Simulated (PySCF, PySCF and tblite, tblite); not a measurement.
# C7H11+: a path driven as a shift of bonds, and NMR exchange, part 3 of 3

PySCF and tblite. Atoms count from 0. The steps go on from the part before.

## 16. Shieldings, end: PBE0/IGLO-II

The job: settings as JSON, then the geometry in Å.

```
{"job": {"kind": "nmr", "xc": "PBE0", "basis": "IGLO-II", "pop": false}, "charge": 1, "multiplicity": 1}
C      2.017647     0.363852     0.119907
C      0.945549    -0.717020     0.157351
C      0.239524    -0.830946    -1.211870
C     -0.943729     0.001211    -1.110933
C     -2.268680     1.138029     0.552749
C     -1.225537     0.313303     0.232771
C     -0.211711    -0.364935     1.119619
H      2.508823     0.455854     1.099200
H      1.594376     1.348758    -0.140025
H      2.796602     0.127661    -0.620230
H      0.846736    -0.651260    -2.116653
H     -0.176931    -1.858461    -1.380616
H     -1.556056     0.329322    -1.959885
H     -2.477270     1.427619     1.588451
H     -2.922123     1.547245    -0.224833
H      1.404004    -1.676757     0.433247
H     -0.668857    -1.272730     1.549487
H      0.106740     0.263788     1.963270
```

Log:

```text
coarse grid: 14424 points
cycle   1  E = -272.7622818291  dE =  1.032e+00  |g| = 3.597e-01  |ddm| = 3.181e+00
cycle   2  E = -272.7512088344  dE =  1.107e-02  |g| = 4.183e-01  |ddm| = 7.845e-01
cycle   3  E = -272.7956752498  dE = -4.447e-02  |g| = 6.404e-02  |ddm| = 3.722e-01
cycle   4  E = -272.7959077527  dE = -2.325e-04  |g| = 5.444e-02  |ddm| = 7.841e-02
cycle   5  E = -272.7967105647  dE = -8.028e-04  |g| = 1.163e-02  |ddm| = 4.584e-02
cycle   6  E = -272.7967450237  dE = -3.446e-05  |g| = 2.936e-03  |ddm| = 1.107e-02
cycle   7  E = -272.7967470075  dE = -1.984e-06  |g| = 3.923e-04  |ddm| = 2.269e-03
final grid: 137552 points
cycle   8  E = -272.7799802250  dE = -8.390e-05  |g| = 7.334e-03  |ddm| = 3.497e-02
cycle   9  E = -272.7799772570  dE =  2.968e-06  |g| = 8.114e-03  |ddm| = 1.094e-02
cycle  10  E = -272.7799936285  dE = -1.637e-05  |g| = 1.149e-03  |ddm| = 6.343e-03
cycle  11  E = -272.7799938697  dE = -2.412e-07  |g| = 5.741e-04  |ddm| = 1.233e-03
cycle  12  E = -272.7799939576  dE = -8.789e-08  |g| = 1.665e-04  |ddm| = 5.100e-04
cycle  13  E = -272.7799939648  dE = -7.216e-09  |g| = 3.471e-05  |ddm| = 1.475e-04
cycle  14  E = -272.7799939651  dE = -2.651e-10  |g| = 7.971e-06  |ddm| = 3.294e-05
converged SCF energy = -272.7799939651

GIAO shielding tensors (ppm)
atom      isotropic    diamagn.    paramagn.     s11        s22        s33       span
  0 C      162.376     243.185     -80.809    142.889    158.297    185.943     43.054
  1 C      145.117     243.884     -98.767    116.308    157.625    161.417     45.109
  2 C      116.928     250.461    -133.533     86.450    119.942    144.391     57.941
  3 C      -81.294     257.827    -339.120   -237.232   -132.485    125.836    363.068
  4 C      -13.905     252.900    -266.805   -124.468    -76.153    158.906    283.374
  5 C       16.828     254.265    -237.437    -76.928    -10.826    138.238    215.167
  6 C      146.280     247.634    -101.354    127.226    147.002    164.613     37.387
  7 H       30.096      28.734       1.362     25.535     27.493     37.260     11.725
  8 H       30.776      30.247       0.529     27.000     29.815     35.513      8.512
  9 H       30.139      28.634       1.505     25.673     27.766     36.978     11.304
 10 H       27.296      29.250      -1.954     23.836     26.737     31.314      7.478
 11 H       27.580      28.300      -0.720     22.962     25.819     33.959     10.998
 12 H       20.905      30.209      -9.303     13.936     23.228     25.552     11.616
 13 H       22.709      28.378      -5.669     17.445     23.103     27.580     10.134
 14 H       22.910      28.239      -5.329     17.758     23.609     27.365      9.607
 15 H       28.317      30.142      -1.825     25.373     25.865     33.713      8.340
 16 H       28.242      30.179      -1.937     23.655     26.752     34.318     10.663
 17 H       28.531      31.013      -2.482     24.443     27.737     33.413      8.969
```

Run time: 23 s. Hardware: 1 thread of Arm Neoverse V2, shared host; peak memory 0.91 GiB.

This run: HOMO -13.23 eV, LUMO -8.91 eV.

## 17. Second level: PBE0/IGLO-II + D3(BJ)

The job: settings as JSON, then the geometry in Å.

```
{"job": {"smiles": "C[C+]1C[C@@H]2C[C@@H]2C1", "charge": 1, "mult": 1, "motion": "shift", "what": "hydride transfer across a cation", "atoms": [15, 5, 1], "drives": [{"terms": [["d", [15, 5], 1], ["d", [15, 1], -1]], "neg": true, "n": 14}], "study": "path", "level": {"kind": "nmr", "xc": "PBE0", "basis": "IGLO-II", "wide": true}, "fields": [80, 200, 300], "first": 2, "seed": 882, "refine": {"xc": "PBE0", "basis": "def2-SVP"}, "kind": "pathvar"}, "charge": 1, "multiplicity": 1}
C      1.842457    -0.740178    -0.001269
C      0.711434     0.219223     0.018055
C      0.159333     0.779726    -1.234187
C     -0.832531    -0.280950    -0.859863
C     -1.998290     0.084802    -0.019503
C     -0.852497    -0.340052     0.820653
C      0.129074     0.690724     1.292883
H      1.843094    -1.398114     0.864885
H      2.764235    -0.154917     0.029575
H      1.863578    -1.337840    -0.909737
H     -0.204179     1.800961    -1.205812
H      0.732340     0.574962    -2.129830
H     -0.797865    -1.233789    -1.365086
H     -2.293563     1.125380     0.013006
H     -2.833614    -0.600957    -0.053263
H     -0.829009    -1.326300     1.257764
H      0.680673     0.422378     2.185166
H     -0.234330     1.711711     1.327927
```

Log:

```text
stationary points (kcal/mol above the start)
  n  kind          group   xTB      DFT    lowest mode
  0  minimum      Cs       0.00     0.00     169.4
  1  saddle       C1      79.54    91.75    -293.7
  2  minimum      C1      10.01     1.70      59.4

GFN2-xTB energies: T/K, barrier G, reaction G (kcal/mol), k forward, k back (1/s)
 150.00    75.60     8.02   4.39e-98   1.08e-86
 200.00    75.60     7.94   2.04e-70   4.82e-62
 250.00    75.60     7.85   8.48e-54   3.07e-47
 298.15    75.60     7.75   4.74e-43   1.14e-37
 350.00    75.61     7.65   8.93e-35   2.67e-30
 400.00    75.62     7.55   8.06e-29   5.36e-25
 500.00    75.64     7.34    1.8e-20   1.45e-17

PBE0-D3(BJ)/def2-SVP energies: T/K, barrier G, reaction G (kcal/mol), k forward, k back (1/s)
 150.00    91.03     3.29  1.46e-120  4.53e-116
 200.00    91.03     3.20   2.83e-87   4.48e-84
 250.00    91.03     3.11   2.76e-67   7.26e-65
 298.15    91.03     3.02   2.33e-54    1.9e-52
 350.00    91.04     2.92   2.08e-44   6.88e-43
 400.00    91.05     2.81      3e-37   5.16e-36
 500.00    91.07     2.60   3.26e-27   2.24e-26

PBE0/pcSseg-1 + D3(BJ) energies: T/K, barrier G, reaction G (kcal/mol), k forward, k back (1/s)
 150.00    89.60     1.65  1.77e-118  2.22e-116
 200.00    89.60     1.56   1.04e-85   2.62e-84
 250.00    89.60     1.47   4.92e-66   4.73e-65
 298.15    89.60     1.38    2.6e-53   1.33e-52
 350.00    89.61     1.27   1.63e-43   5.06e-43
 400.00    89.62     1.17   1.81e-36   3.95e-36
 500.00    89.64     0.96   1.37e-26   1.81e-26

PBE0/IGLO-II + D3(BJ) energies: T/K, barrier G, reaction G (kcal/mol), k forward, k back (1/s)
 150.00    87.81    -0.29  7.24e-116  1.39e-116
 200.00    87.81    -0.37   9.41e-84   1.85e-84
 250.00    87.81    -0.46   1.82e-64   3.57e-65
 298.15    87.81    -0.56   5.36e-52   1.05e-52
 350.00    87.82    -0.66   2.14e-42   4.14e-43
 400.00    87.82    -0.76   1.73e-35   3.31e-36
 500.00    87.85    -0.97   8.34e-26   1.57e-26
```

It took 7.2 min on 1 thread of Arm Neoverse V2, shared host; peak memory 0.91 GiB. This counts the runs that the step sums up.

Barriers by level (kcal/mol; entropies in cal/(mol K)). Zero-point and thermal terms come from xTB in every row. ΔG‡ leaves symmetry out; the rate counts equivalent paths (a factor of 2); effective ΔG‡, where given, is the barrier that would give that rate by Eyring's equation alone:

```csv
level,ΔE‡,with zero-point,ΔH‡,ΔS‡,ΔG‡ (298 K),ΔE of reaction,k at 298 K (1/s),effective ΔG‡
GFN2-xTB,79.54,75.65,75.59,0.0,75.60,10.01,4.7e-43,75.19
PBE0-D3(BJ)/def2-SVP,94.97,91.08,91.02,0.0,91.03,5.28,2.3e-54,90.62
PBE0/pcSseg-1 + D3(BJ),93.54,89.65,89.59,0.0,89.60,3.63,2.6e-53,89.19
PBE0/IGLO-II + D3(BJ),91.75,87.86,87.80,0.0,87.81,1.70,5.4e-52,87.40
```

## 18. Results

What follows sums up all 3 parts.

```
                               quantity                               value
       barrier (PBE0/pcSseg-1 + D3(BJ))  ΔE‡ 93.5, ΔG‡(298 K) 89.6 kcal/mol
                     barrier (GFN2-xTB)                   ΔE‡ 79.5 kcal/mol
                          rate at 298 K                         2.6e-53 s⁻¹
                        end of the path         3.6 kcal/mol from the start
stages that failed or stayed incomplete                                   1
```

In words: The barrier is 93.5 kcal/mol at the DFT level (xTB: 79.5); with thermal terms and the count of paths the DFT value gives a rate of 2.6e-53 s⁻¹ at 298 K. An error of 1.4 kcal/mol changes that rate tenfold. It was not proven that each saddle links the two ends. PBE0/IGLO-II + D3(BJ) moves the barrier from 93.5 to 91.8 kcal/mol.
